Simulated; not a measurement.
# CH₈AlNSi: two torsions, part 2 of 2

A grid of calculations on CH8AlNSi, SMILES [CH3][Al]([NH2])[SiH3], to see where the energy is lowest and how it rises around there.

RKS PBE-D4/def2-SVP. Earlier steps stand in the parts before.

### Step 4. The run at (45°, 150°)

input.yaml

```yaml
crystal:
  periodic: [false, false, false]
  atoms:
    - { symbol: C, position_ang: [-1.013985, 1.768834, 0.105455] }
    - { symbol: Al, position_ang: [-0.046605, 0.069961, 0.319603] }
    - { symbol: "N", position_ang: [0.266485, -0.567508, 1.962459] }
    - { symbol: Si, position_ang: [0.796673, -1.296205, -1.54462] }
    - { symbol: H, position_ang: [-1.943045, 1.625285, -0.486796] }
    - { symbol: H, position_ang: [-1.299235, 2.225232, 1.075952] }
    - { symbol: H, position_ang: [-0.39946, 2.509808, -0.449301] }
    - { symbol: H, position_ang: [-0.421829, -0.601884, 2.718475] }
    - { symbol: H, position_ang: [1.156113, -0.952372, 2.291459] }
    - { symbol: H, position_ang: [2.037331, -2.073011, -1.1667] }
    - { symbol: H, position_ang: [1.179177, -0.45541, -2.741306] }
    - { symbol: H, position_ang: [-0.215704, -2.307383, -2.031243] }
basis:
  gaussian: { orbitals: def2-SVP }
hamiltonian:
  xc: pbe
  dispersion: d4
output:
  forces: true
```

Run with:

```console
$ dft run input.yaml --threads 1 --pin off --max-ram 2560MiB --backend cpu --events-out ev --progress --plain --runs-dir out
```

Output:

```text
Warning: RAYON_NUM_THREADS=1 ignored (pool sized by the plan → 1); use --threads N
Engine: dft, x86_64-unknown-linux-gnu
Functional definition: PBE
  parameter kappa = 0.804
  parameter beta = 0.06672455060314922
  exchange = pbe_x(kappa = kappa, mu = beta*pi^2/3)
  correlation = pbe_c(beta = beta)
1183 factors; their error is unknown
mean field evaluation 1: about -17098.7480 eV, gradient 8.4e1 eV
mean field evaluation 2: about -17036.4101 eV, gradient 1.5e2 eV
mean field evaluation 4: about -17114.0929 eV, gradient 1.7e1 eV
mean field evaluation 8: about -17114.8079 eV, gradient 1.9e-1 eV
mean field evaluation 16: about -17114.7371 eV, gradient 2.6e-4 eV
mean field -17114.73711518 eV, -628.9549881975 hartree, gradient 2.1e-5 eV, S^2 0.000000; 0 other end points of the search recorded, 0 dependent functions left out
the calculation of the forces begins
reference -17114.73715804 eV, -628.9549897723 hartree; 24, 24 occupied and 80, 80 virtual orbitals, 1183 factors
Total energy: -17114.94788235 eV, -628.9627337480 hartree
Atom 0 at    -1.013985     1.768834     0.105455 Å, force    -0.255452    -0.139556    -0.035956 eV/Å
Atom 1 at    -0.046605     0.069961     0.319603 Å, force     0.072458     0.113686    -0.070215 eV/Å
Atom 2 at     0.266485    -0.567508     1.962459 Å, force     0.056713    -0.074841     0.180261 eV/Å
Atom 3 at     0.796673    -1.296205    -1.544620 Å, force     0.188113     0.171598    -0.055728 eV/Å
Atom 4 at    -1.943045     1.625285    -0.486796 Å, force    -0.029530     0.088921    -0.047089 eV/Å
Atom 5 at    -1.299235     2.225232     1.075952 Å, force     0.028107    -0.027205     0.004403 eV/Å
Atom 6 at    -0.399460     2.509808    -0.449301 Å, force     0.043689    -0.044855    -0.013206 eV/Å
Atom 7 at    -0.421829    -0.601884     2.718475 Å, force     0.101567     0.250646     0.125474 eV/Å
Atom 8 at     1.156113    -0.952372     2.291459 Å, force    -0.136346    -0.277672    -0.084553 eV/Å
Atom 9 at     2.037331    -2.073011    -1.166700 Å, force    -0.018820    -0.032830     0.012560 eV/Å
Atom 10 at     1.179177    -0.455410    -2.741306 Å, force    -0.020106    -0.041164    -0.048997 eV/Å
Atom 11 at    -0.215704    -2.307383    -2.031243 Å, force    -0.030393     0.013271     0.033045 eV/Å
Dipole moment:    -0.092859     0.089824     0.395208 e Å
```

It took 6.2 s on 1 thread of Intel Xeon at 2.50GHz (Skylake/Cascade Lake), shared host; peak memory 0.14 GiB.

Energy on the map's scale: 22.8 kJ/mol.

### Step 5. Grid point (−180°, 60°)

input.yaml

```yaml
crystal:
  periodic: [false, false, false]
  atoms:
    - { symbol: C, position_ang: [-1.013985, 1.768834, 0.105455] }
    - { symbol: Al, position_ang: [-0.046605, 0.069961, 0.319603] }
    - { symbol: "N", position_ang: [0.266485, -0.567508, 1.962459] }
    - { symbol: Si, position_ang: [0.796673, -1.296205, -1.54462] }
    - { symbol: H, position_ang: [-1.943045, 1.625285, -0.486796] }
    - { symbol: H, position_ang: [-1.299235, 2.225232, 1.075952] }
    - { symbol: H, position_ang: [-0.39946, 2.509808, -0.449301] }
    - { symbol: H, position_ang: [0.760037, -1.439636, 2.168171] }
    - { symbol: H, position_ang: [-0.018049, -0.120228, 2.838119] }
    - { symbol: H, position_ang: [1.7906, -0.543229, -2.399384] }
    - { symbol: H, position_ang: [-0.309227, -1.733612, -2.477874] }
    - { symbol: H, position_ang: [1.492568, -2.553978, -1.077795] }
basis:
  gaussian: { orbitals: def2-SVP }
hamiltonian:
  xc: pbe
  dispersion: d4
output:
  forces: true
```

Run with:

```console
$ dft run input.yaml --threads 1 --pin off --max-ram 2560MiB --backend cpu --events-out ev --progress --plain --runs-dir out
```

Output:

```text
Warning: RAYON_NUM_THREADS=1 ignored (pool sized by the plan → 1); use --threads N
[... 6 set-up lines as earlier in the session ...]
1183 factors; their error is unknown
mean field evaluation 1: about -17098.9991 eV, gradient 8.3e1 eV
mean field evaluation 2: about -17039.8659 eV, gradient 1.5e2 eV
mean field evaluation 4: about -17114.3467 eV, gradient 1.7e1 eV
mean field evaluation 8: about -17115.0444 eV, gradient 1.7e-1 eV
mean field evaluation 16: about -17114.9734 eV, gradient 2.4e-4 eV
mean field -17114.97343360 eV, -628.9636727393 hartree, gradient 5.0e-5 eV, S^2 0.000000; 0 other end points of the search recorded, 0 dependent functions left out
the calculation of the forces begins
reference -17114.97347634 eV, -628.9636743099 hartree; 24, 24 occupied and 80, 80 virtual orbitals, 1183 factors
Total energy: -17115.18464826 eV, -628.9714347346 hartree
Atom 0 at    -1.013985     1.768834     0.105455 Å, force    -0.000410    -0.000454     0.000202 eV/Å
Atom 1 at    -0.046605     0.069961     0.319603 Å, force     0.000314     0.000382    -0.000222 eV/Å
Atom 2 at     0.266485    -0.567508     1.962459 Å, force    -0.000004    -0.000080    -0.000048 eV/Å
Atom 3 at     0.796673    -1.296205    -1.544620 Å, force     0.000669     0.000417     0.000121 eV/Å
Atom 4 at    -1.943045     1.625285    -0.486796 Å, force    -0.000029     0.000238    -0.000204 eV/Å
Atom 5 at    -1.299235     2.225232     1.075952 Å, force    -0.000153     0.000044    -0.000049 eV/Å
Atom 6 at    -0.399460     2.509808    -0.449301 Å, force     0.000224    -0.000138     0.000019 eV/Å
Atom 7 at     0.760037    -1.439636     2.168171 Å, force    -0.000346    -0.000252     0.000095 eV/Å
Atom 8 at    -0.018049    -0.120228     2.838119 Å, force     0.000361     0.000129     0.000048 eV/Å
Atom 9 at     1.790600    -0.543229    -2.399384 Å, force    -0.000231     0.000014     0.000000 eV/Å
Atom 10 at    -0.309227    -1.733612    -2.477874 Å, force    -0.000254    -0.000175     0.000052 eV/Å
Atom 11 at     1.492568    -2.553978    -1.077795 Å, force    -0.000141    -0.000126    -0.000014 eV/Å
Dipole moment:    -0.069119     0.097484     0.405303 e Å
```

It took 6.3 s on 1 thread of Intel Xeon at 2.50GHz (Skylake/Cascade Lake), shared host; peak memory 0.14 GiB.

Energy on the map's scale: 0.0 kJ/mol.

### Step 6. The run at (−90°, 60°)

Edit input.yaml of step 5 so:

```diff
@@ -10,4 +10,4 @@
     - { symbol: H, position_ang: [-0.39946, 2.509808, -0.449301] }
-    - { symbol: H, position_ang: [0.760037, -1.439636, 2.168171] }
-    - { symbol: H, position_ang: [-0.018049, -0.120228, 2.838119] }
+    - { symbol: H, position_ang: [1.096216, -0.359099, 2.523377] }
+    - { symbol: H, position_ang: [-0.351927, -1.193671, 2.485227] }
     - { symbol: H, position_ang: [1.7906, -0.543229, -2.399384] }
```

Run with:

```console
$ dft run input.yaml --threads 1 --pin off --max-ram 2560MiB --backend cpu --events-out ev --progress --plain --runs-dir out
```

Output:

```text
Warning: RAYON_NUM_THREADS=1 ignored (pool sized by the plan → 1); use --threads N
[... 6 set-up lines as earlier in the session ...]
1183 factors; their error is unknown
mean field evaluation 1: about -17098.4793 eV, gradient 8.4e1 eV
mean field evaluation 2: about -17031.3814 eV, gradient 1.5e2 eV
mean field evaluation 4: about -17113.7804 eV, gradient 1.7e1 eV
mean field evaluation 8: about -17114.5097 eV, gradient 2.0e-1 eV
mean field evaluation 16: about -17114.4390 eV, gradient 9.5e-4 eV
mean field -17114.43903464 eV, -628.9440339395 hartree, gradient 4.9e-5 eV, S^2 0.000000; 0 other end points of the search recorded, 0 dependent functions left out
the calculation of the forces begins
reference -17114.43907802 eV, -628.9440355339 hartree; 24, 24 occupied and 80, 80 virtual orbitals, 1183 factors
Total energy: -17114.64935259 eV, -628.9517629819 hartree
Atom 0 at    -1.013985     1.768834     0.105455 Å, force     0.010540    -0.003861    -0.103148 eV/Å
Atom 1 at    -0.046605     0.069961     0.319603 Å, force    -0.077572     0.122385    -0.058634 eV/Å
Atom 2 at     0.266485    -0.567508     1.962459 Å, force     0.040799    -0.131907     0.420620 eV/Å
Atom 3 at     0.796673    -1.296205    -1.544620 Å, force    -0.014819     0.032132    -0.105785 eV/Å
Atom 4 at    -1.943045     1.625285    -0.486796 Å, force    -0.019258     0.037054    -0.067097 eV/Å
Atom 5 at    -1.299235     2.225232     1.075952 Å, force     0.044558    -0.080088     0.013345 eV/Å
Atom 6 at    -0.399460     2.509808    -0.449301 Å, force    -0.021301     0.037395    -0.068132 eV/Å
Atom 7 at     1.096216    -0.359099     2.523377 Å, force    -0.031472    -0.057519     0.035964 eV/Å
Atom 8 at    -0.351927    -1.193671     2.485227 Å, force     0.080535     0.018533     0.012825 eV/Å
Atom 9 at     1.790600    -0.543229    -2.399384 Å, force     0.016806     0.000331    -0.048119 eV/Å
Atom 10 at    -0.309227    -1.733612    -2.477874 Å, force    -0.006137    -0.012957    -0.049733 eV/Å
Atom 11 at     1.492568    -2.553978    -1.077795 Å, force    -0.022682     0.038504     0.017897 eV/Å
Dipole moment:    -0.077412     0.117128     0.347371 e Å
```

It took 8.7 s on 1 thread of Intel Xeon at 2.50GHz (Skylake/Cascade Lake), shared host; peak memory 0.14 GiB.

That is 51.6 kJ/mol from the zero.

### Step 7. All points together

56 points were computed. Energies in kJ/mol, from the relaxed molecule at the same level:

| dihedral C1–Al2–Si4–H10 (°) ↓, dihedral C1–Al2–N3–H8 (°) → | −180 | −135 | −90 | −45 | 0 | 45 | 90 | 135 |
| --- | --- | --- | --- | --- | --- | --- | --- | --- |
| 150 | 0.5 | 22.8 | 51.0 | 23.9 | 0.5 | 22.8 | 51.0 | 23.9 |
| 120 | 1.0 | 23.3 | 50.3 | 23.3 | 1.0 | 23.3 | 50.3 | 23.3 |
| 90 | 0.5 | 24.0 | 50.9 | 22.7 | 0.5 | 24.0 | 50.9 | 22.7 |
| 60 | 0.0 | 23.4 | 51.6 | 23.3 | 0.0 | 23.4 | 51.6 | 23.3 |
| 30 | 0.5 | 22.7 | 51.0 | 24.0 | 0.5 | 22.7 | 51.0 | 24.0 |
| 0 | 1.0 | 23.3 | 50.3 | 23.3 | 1.0 | 23.3 | 50.3 | 23.3 |
| −30 | 0.5 | 24.0 | 51.0 | 22.8 | 0.6 | 24.0 | 51.0 | 22.8 |

The dipole moment (D) at each point:

```csv
"dihedral C1–Al2–Si4–H10 (°) ↓, dihedral C1–Al2–N3–H8 (°) →",−180,−135,−90,−45,0,45,90,135
150,2.02,1.99,1.83,1.96,2.03,2.00,1.83,1.95
120,2.02,1.98,1.86,1.99,2.03,1.99,1.86,1.98
90,2.02,1.95,1.83,2.00,2.04,1.96,1.83,1.99
60,2.03,1.96,1.80,1.97,2.04,1.97,1.80,1.96
30,2.02,1.99,1.83,1.96,2.04,2.00,1.83,1.95
0,2.02,1.98,1.86,1.99,2.03,1.99,1.86,1.98
−30,2.02,1.95,1.83,2.00,2.03,1.96,1.83,1.99
```

On the same grid, largest force on an atom (eV/Å):

| dihedral C1–Al2–Si4–H10 (°) ↓, dihedral C1–Al2–N3–H8 (°) → | −180 | −135 | −90 | −45 | 0 | 45 | 90 | 135 |
| --- | --- | --- | --- | --- | --- | --- | --- | --- |
| 150 | 0.07 | 0.32 | 0.44 | 0.32 | 0.07 | 0.32 | 0.44 | 0.32 |
| 120 | 0.07 | 0.31 | 0.44 | 0.31 | 0.07 | 0.31 | 0.44 | 0.31 |
| 90 | 0.04 | 0.32 | 0.44 | 0.32 | 0.04 | 0.32 | 0.44 | 0.32 |
| 60 | 0.00 | 0.33 | 0.44 | 0.33 | 0.04 | 0.33 | 0.44 | 0.33 |
| 30 | 0.04 | 0.32 | 0.44 | 0.32 | 0.04 | 0.32 | 0.44 | 0.32 |
| 0 | 0.07 | 0.31 | 0.44 | 0.31 | 0.07 | 0.31 | 0.44 | 0.31 |
| −30 | 0.07 | 0.32 | 0.44 | 0.32 | 0.07 | 0.32 | 0.44 | 0.32 |

### Step 8. Outcome

The summary covers parts 1 to 2.

```
                       quantity                                                                  value
                   lowest point                                               (−180°, 60°), 0.0 kJ/mol
         highest computed point                               (90°, 60°), 51.6 kJ/mol above the lowest
              dipole moment (D)     1.80 at (−90°, 60°) to 2.04 at (0°, 60°); 2.03 at the lowest point
largest force on an atom (eV/Å)  0.00 at (−180°, 60°) to 0.44 at (−90°, 30°); 0.00 at the lowest point
        time for the whole task                                        17 min on 1 thread, shared host
```

**Reading.** The lowest computed point is at (−180°, 60°), 0.0 kJ/mol from the relaxed molecule at the same level. The highest computed point, (90°, 60°), lies 51.6 kJ/mol above the lowest.
